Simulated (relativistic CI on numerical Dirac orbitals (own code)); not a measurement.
# Tl⁷⁶⁺: one ion under different settings

Aim: see what numerical and physical settings do to the SCF, the total energy and the lowest levels of Tl⁷⁶⁺.

The numbers are computed with relativistic CI on numerical Dirac orbitals (own code) version 3 (Dirac-Coulomb-Breit CI, KLI orbitals optimised for each configuration, model QED (radiative potential, 1s self-energy scaled to tabulated hydrogen-like ionisation energies), numerical settings as typed), except any that are marked as measured or tabulated.

## (1) The system

```
ion            : Tl⁷⁶⁺ (Tl LXXVII)
nuclear charge : 81
electrons      : 5
isotope        : A = 205
```

## (2) Usual settings

The run's settings:

```ini
atom Tl  Z=81  charge=76  electrons=5
nucleus A=205  rms_radius_fm=5.4759
hamiltonian dirac-coulomb  breit=on  qed=on  c_scale=1
orbitals kli  potential=per-configuration
slater_scale 1
correlation none
mixing on
grid step=0.0125 r_max=2
scf mixing=0.4 start=green max_iterations=150 tolerance=2e-08 node_fill=0.05
configurations
  [He] 2s2 2p
  [He] 2s 2p2
end
```

Started as:

```sh
python run_levels.py task.json out
```

task.json lists these runs, among others, and the program works through them in turn.

Main fields of the result record, rounded:

```text
{
  "status": "converged",
  "levels [i, E_cm, J2, conf, term, w_term, w_jj]": [
    [0, 0, 1, "2s2 2p", "2P*", 1, 1],
    [1, 2566784.8, 1, "2s 2p2", "4P", 0.4809, 0.9985],
    [2, 17982723, 3, "2s2 2p", "2P*", 1, 1],
    [3, 19739475, 3, "2s 2p2", "4P", 0.8925, 0.9995],
    [4, 20086377, 5, "2s 2p2", "2D", 0.6421, 0.9993],
    [5, 20771340, 1, "2s 2p2", "2P", 0.6803, 0.998],
    [6, 20785633, 3, "2s 2p2", "2D", 0.6044, 0.9995],
    [7, 37818424, 5, "2s 2p2", "4P", 0.6421, 0.9993],
    [8, 38827037, 1, "2s 2p2", "2S", 0.6776, 0.9992],
    [9, 38836257, 3, "2s 2p2", "2P", 0.582, 0.9991]
  ],
  "total_energy [Ha]": -9801.2389287,
  "n_levels_all": 10,
  "overlap": 1.72163e-12,
  "scf_iterations": [7, 7],
  "orbital_energies [Ha]": {"1s": -3499.98, "2s": -867.977, "2p1/2": -857.366, "2p3/2": -773.463},
  "configurations [conf, odd, states, E_av_Ha, breit_Ha, qed_Ha]": [
    ["2s2 2p", 1, 6, -9772.060057, 10.74, 14.71],
    ["2s 2p2", 0, 30, -9706.029292, 10.84, 13.81]
  ],
  "scf_steps of the first configuration [iteration, E_Ha, residual, outer_eigenvalue_Ha]": [
    [1, -9769.576261, 2.14, -830.8],
    [2, -9771.162359, 1.28, -807.5],
    [3, -9772.060326, 0.0101, -773.4],
    [4, -9772.060062, 0.000245, -773.5],
    [5, -9772.060056, 2.19e-05, -773.5],
    [6, -9772.060057, 9.6e-07, -773.5],
    [7, -9772.060057, 4.13e-09, -773.5]
  ]
}
```

It took 0.034 s on 1 thread, shared host.

## (3) Start potential previous

The settings differ from step 2 so:

```diff
@@ -8,3 +8,3 @@
 grid step=0.0125 r_max=2
-scf mixing=0.4 start=green max_iterations=150 tolerance=2e-08 node_fill=0.05
+scf mixing=0.4 start=previous max_iterations=150 tolerance=2e-08 node_fill=0.05
 configurations
```

Result record:

```text
{
  "status": "converged",
  "levels [i, E_cm, J2, conf, term, w_term]": [
    [0, 0, 1, "2s2 2p", "2P*", 1],
    [1, 2566784.8, 1, "2s 2p2", "4P", 0.4809],
    [2, 17982723, 3, "2s2 2p", "2P*", 1],
    [3, 19739475, 3, "2s 2p2", "4P", 0.8925],
    [4, 20086377, 5, "2s 2p2", "2D", 0.6421],
    [5, 20771340, 1, "2s 2p2", "2P", 0.6803],
    [6, 20785633, 3, "2s 2p2", "2D", 0.6044],
    [7, 37818424, 5, "2s 2p2", "4P", 0.6421],
    "... 2 more rows left out ..."
  ],
  "total_energy [Ha]": -9801.2389287,
  "n_levels_all": 10,
  "overlap": 1.71939e-12,
  "scf_iterations": [8, 6],
  "orbital_energies [Ha]": {"1s": -3499.98, "2s": -867.977, "2p1/2": -857.366, "2p3/2": -773.463},
  "configurations [conf, odd, states, E_av_Ha, breit_Ha, qed_Ha]": [
    ["2s2 2p", 1, 6, -9772.060057, 10.74, 14.71],
    ["2s 2p2", 0, 30, -9706.029292, 10.84, 13.81]
  ],
  "scf_steps of the first configuration [iteration, E_Ha, residual, outer_eigenvalue_Ha]": [
    [1, -9764.735989, 3.09, -756.4],
    [2, -9769.502162, 1.84, -763.3],
    [3, -9772.059949, 0.0116, -773.6],
    [4, -9772.06005, 0.000263, -773.5],
    [5, -9772.060059, 0.000126, -773.5],
    [6, -9772.060057, 1.45e-07, -773.5],
    [7, -9772.060057, 4.49e-08, -773.5],
    [8, -9772.060057, 3.65e-11, -773.5]
  ]
}
```

It took 0.03 s on 1 thread, shared host.

## (4) Start potential thomas-fermi

The settings differ from step 3 so:

```diff
@@ -8,3 +8,3 @@
 grid step=0.0125 r_max=2
-scf mixing=0.4 start=previous max_iterations=150 tolerance=2e-08 node_fill=0.05
+scf mixing=0.4 start=thomas-fermi max_iterations=150 tolerance=2e-08 node_fill=0.05
 configurations
```

Result record:

```text
{
  "status": "converged",
  "levels [i, E_cm, J2, conf, term, w_term]": [
    [0, 0, 1, "2s2 2p", "2P*", 1],
    [1, 2566784.8, 1, "2s 2p2", "4P", 0.4809],
    [2, 17982723, 3, "2s2 2p", "2P*", 1],
    [3, 19739475, 3, "2s 2p2", "4P", 0.8925],
    [4, 20086377, 5, "2s 2p2", "2D", 0.6421],
    [5, 20771340, 1, "2s 2p2", "2P", 0.6803],
    [6, 20785633, 3, "2s 2p2", "2D", 0.6044],
    [7, 37818424, 5, "2s 2p2", "4P", 0.6421],
    "... 2 more rows left out ..."
  ],
  "total_energy [Ha]": -9801.2389287,
  "n_levels_all": 10,
  "overlap": 1.71939e-12,
  "scf_iterations": [8, 8],
  "orbital_energies [Ha]": {"1s": -3499.98, "2s": -867.977, "2p1/2": -857.366, "2p3/2": -773.463},
  "configurations [conf, odd, states, E_av_Ha, breit_Ha, qed_Ha]": [
    ["2s2 2p", 1, 6, -9772.060057, 10.74, 14.71],
    ["2s 2p2", 0, 30, -9706.029292, 10.84, 13.81]
  ],
  "scf_steps of the first configuration [iteration, E_Ha, residual, outer_eigenvalue_Ha]": [
    [1, -9764.735989, 3.09, -756.4],
    [2, -9769.502162, 1.84, -763.3],
    [3, -9772.059949, 0.0116, -773.6],
    [4, -9772.06005, 0.000263, -773.5],
    [5, -9772.060059, 0.000126, -773.5],
    [6, -9772.060057, 1.45e-07, -773.5],
    [7, -9772.060057, 4.49e-08, -773.5],
    [8, -9772.060057, 3.65e-11, -773.5]
  ]
}
```

Wall time 0.031 s (1 thread, shared host).

## (5) Potential mixing 0.1

The settings differ from step 4 so:

```diff
@@ -8,3 +8,3 @@
 grid step=0.0125 r_max=2
-scf mixing=0.4 start=thomas-fermi max_iterations=150 tolerance=2e-08 node_fill=0.05
+scf mixing=0.1 start=green max_iterations=150 tolerance=2e-08 node_fill=0.05
 configurations
```

Result record:

```text
{
  "status": "converged",
  "levels [i, E_cm, J2, conf, term, w_term]": [
    [0, 0, 1, "2s2 2p", "2P*", 1],
    [1, 2566784.8, 1, "2s 2p2", "4P", 0.4809],
    [2, 17982723, 3, "2s2 2p", "2P*", 1],
    [3, 19739475, 3, "2s 2p2", "4P", 0.8925],
    [4, 20086377, 5, "2s 2p2", "2D", 0.6421],
    [5, 20771340, 1, "2s 2p2", "2P", 0.6803],
    [6, 20785633, 3, "2s 2p2", "2D", 0.6044],
    [7, 37818424, 5, "2s 2p2", "4P", 0.6421],
    "... 2 more rows left out ..."
  ],
  "total_energy [Ha]": -9801.2389287,
  "n_levels_all": 10,
  "overlap": 1.72063e-12,
  "scf_iterations": [9, 7],
  "orbital_energies [Ha]": {"1s": -3499.98, "2s": -867.977, "2p1/2": -857.366, "2p3/2": -773.463},
  "configurations [conf, odd, states, E_av_Ha, breit_Ha, qed_Ha]": [
    ["2s2 2p", 1, 6, -9772.060057, 10.74, 14.71],
    ["2s 2p2", 0, 30, -9706.029292, 10.84, 13.81]
  ],
  "scf_steps of the first configuration [iteration, E_Ha, residual, outer_eigenvalue_Ha]": [
    [1, -9769.576261, 2.14, -830.8],
    [2, -9770.044733, 1.92, -825],
    [3, -9772.060394, 0.015, -773.4],
    [4, -9772.060349, 0.0114, -773.4],
    [5, -9772.060055, 5.22e-05, -773.5],
    [6, -9772.060055, 4.63e-05, -773.5],
    [7, -9772.060057, 9.65e-08, -773.5],
    [8, -9772.060057, 8.75e-08, -773.5],
    [9, -9772.060057, 1.13e-11, -773.5]
  ]
}
```

It took 0.03 s on 1 thread, shared host.

## (6) Node fill 0.2

The settings differ from step 5 so:

```diff
@@ -8,3 +8,3 @@
 grid step=0.0125 r_max=2
-scf mixing=0.1 start=green max_iterations=150 tolerance=2e-08 node_fill=0.05
+scf mixing=0.4 start=green max_iterations=150 tolerance=2e-08 node_fill=0.2
 configurations
```

Result record:

```text
{
  "status": "converged",
  "levels [i, E_cm, J2, conf, term, w_term]": [
    [0, 0, 1, "2s2 2p", "2P*", 1],
    [1, 2567117.7, 1, "2s 2p2", "4P", 0.4809],
    [2, 17983613, 3, "2s2 2p", "2P*", 1],
    [3, 19740498, 3, "2s 2p2", "4P", 0.8925],
    [4, 20087433, 5, "2s 2p2", "2D", 0.6421],
    [5, 20772298, 1, "2s 2p2", "2P", 0.6803],
    [6, 20786601, 3, "2s 2p2", "2D", 0.6044],
    [7, 37819992, 5, "2s 2p2", "4P", 0.6421],
    "... 2 more rows left out ..."
  ],
  "total_energy [Ha]": -9801.2485022,
  "n_levels_all": 10,
  "overlap": 1.71726e-12,
  "scf_iterations": [7, 7],
  "orbital_energies [Ha]": {"1s": -3498.67, "2s": -867.842, "2p1/2": -857.066, "2p3/2": -773.286},
  "configurations [conf, odd, states, E_av_Ha, breit_Ha, qed_Ha]": [
    ["2s2 2p", 1, 6, -9772.060485, 10.73, 14.71],
    ["2s 2p2", 0, 30, -9706.029547, 10.84, 13.81]
  ],
  "scf_steps of the first configuration [iteration, E_Ha, residual, outer_eigenvalue_Ha]": [
    [1, -9769.576261, 2.15, -830.8],
    [2, -9771.175001, 1.29, -807.5],
    [3, -9772.060422, 0.0101, -773.3],
    [4, -9772.060487, 0.000242, -773.3],
    [5, -9772.060485, 2.53e-05, -773.3],
    [6, -9772.060485, 9.18e-07, -773.3],
    [7, -9772.060485, 3.88e-09, -773.3]
  ]
}
```

Run time: 0.029 s. Hardware: 1 thread, shared host.

## (7) Potential mixing 2.5

The settings differ from step 6 so:

```diff
@@ -8,3 +8,3 @@
 grid step=0.0125 r_max=2
-scf mixing=0.4 start=green max_iterations=150 tolerance=2e-08 node_fill=0.2
+scf mixing=2.5 start=green max_iterations=95 tolerance=2e-08 node_fill=0.05
 configurations
```

Result record:

```text
{
  "status": "converged",
  "levels [i, E_cm, J2, conf, term, w_term]": [
    [0, 0, 1, "2s2 2p", "2P*", 1],
    [1, 2566784.8, 1, "2s 2p2", "4P", 0.4809],
    [2, 17982723, 3, "2s2 2p", "2P*", 1],
    [3, 19739475, 3, "2s 2p2", "4P", 0.8925],
    [4, 20086377, 5, "2s 2p2", "2D", 0.6421],
    [5, 20771340, 1, "2s 2p2", "2P", 0.6803],
    [6, 20785633, 3, "2s 2p2", "2D", 0.6044],
    [7, 37818424, 5, "2s 2p2", "4P", 0.6421],
    "... 2 more rows left out ..."
  ],
  "total_energy [Ha]": -9801.2389287,
  "n_levels_all": 10,
  "overlap": 1.71876e-12,
  "scf_iterations": [8, 8],
  "orbital_energies [Ha]": {"1s": -3499.98, "2s": -867.977, "2p1/2": -857.366, "2p3/2": -773.463},
  "configurations [conf, odd, states, E_av_Ha, breit_Ha, qed_Ha]": [
    ["2s2 2p", 1, 6, -9772.060057, 10.74, 14.71],
    ["2s 2p2", 0, 30, -9706.029292, 10.84, 13.81]
  ],
  "scf_steps of the first configuration [iteration, E_Ha, residual, outer_eigenvalue_Ha]": [
    [1, -9769.576261, 2.14, -830.8],
    [2, -9765.855704, 3.3, -689.9],
    [3, -9772.058471, 0.0269, -773.6],
    [4, -9772.060057, 0.000352, -773.5],
    [5, -9772.060053, 0.000118, -773.5],
    [6, -9772.060057, 6.04e-08, -773.5],
    [7, -9772.060057, 4.24e-08, -773.5],
    [8, -9772.060057, 6.4e-11, -773.5]
  ]
}
```

Wall time 0.032 s (1 thread, shared host).

The value lies outside the usual range, yet the result is unchanged in this case.

## (8) Comparison

| setting | total energy less usual (Ha) | largest shift of a level among the lowest eight of both runs, same label and place (cm⁻¹) | SCF iterations | time | lowest level | kind of change |
| --- | --- | --- | --- | --- | --- | --- |
| usual | 0 | 0 | 14 | 0.034 s | 2p 2P°1/2 | - |
| start potential previous | 0 | 0 | 14 | 0.03 s | 2p 2P°1/2 | numerical |
| start potential thomas-fermi | 0 | 0 | 16 | 0.031 s | 2p 2P°1/2 | numerical |
| potential mixing 0.1 | 0 | 0 | 16 | 0.03 s | 2p 2P°1/2 | numerical |
| node fill 0.2 | -0.00957 | 1570 | 14 | 0.029 s | 2p 2P°1/2 | numerical |
| potential mixing 2.5 | 0 | 0 | 16 | 0.032 s | 2p 2P°1/2 | extreme, harmless here |

## (9) Summary of results

| quantity | value |
| --- | --- |
| lowest level, usual settings | 2p 2P°1/2 |
| total energy | -9801.2389 Ha |
| first excitation | 318.24 eV |

**Reading.** Among the runs whose levels can be followed, they move most under «node fill 0.2» (numerical), by up to 1570 cm⁻¹. No visible change in the result comes from «start potential previous» or «start potential thomas-fermi» or «potential mixing 0.1». Only the listed configurations are in the model.
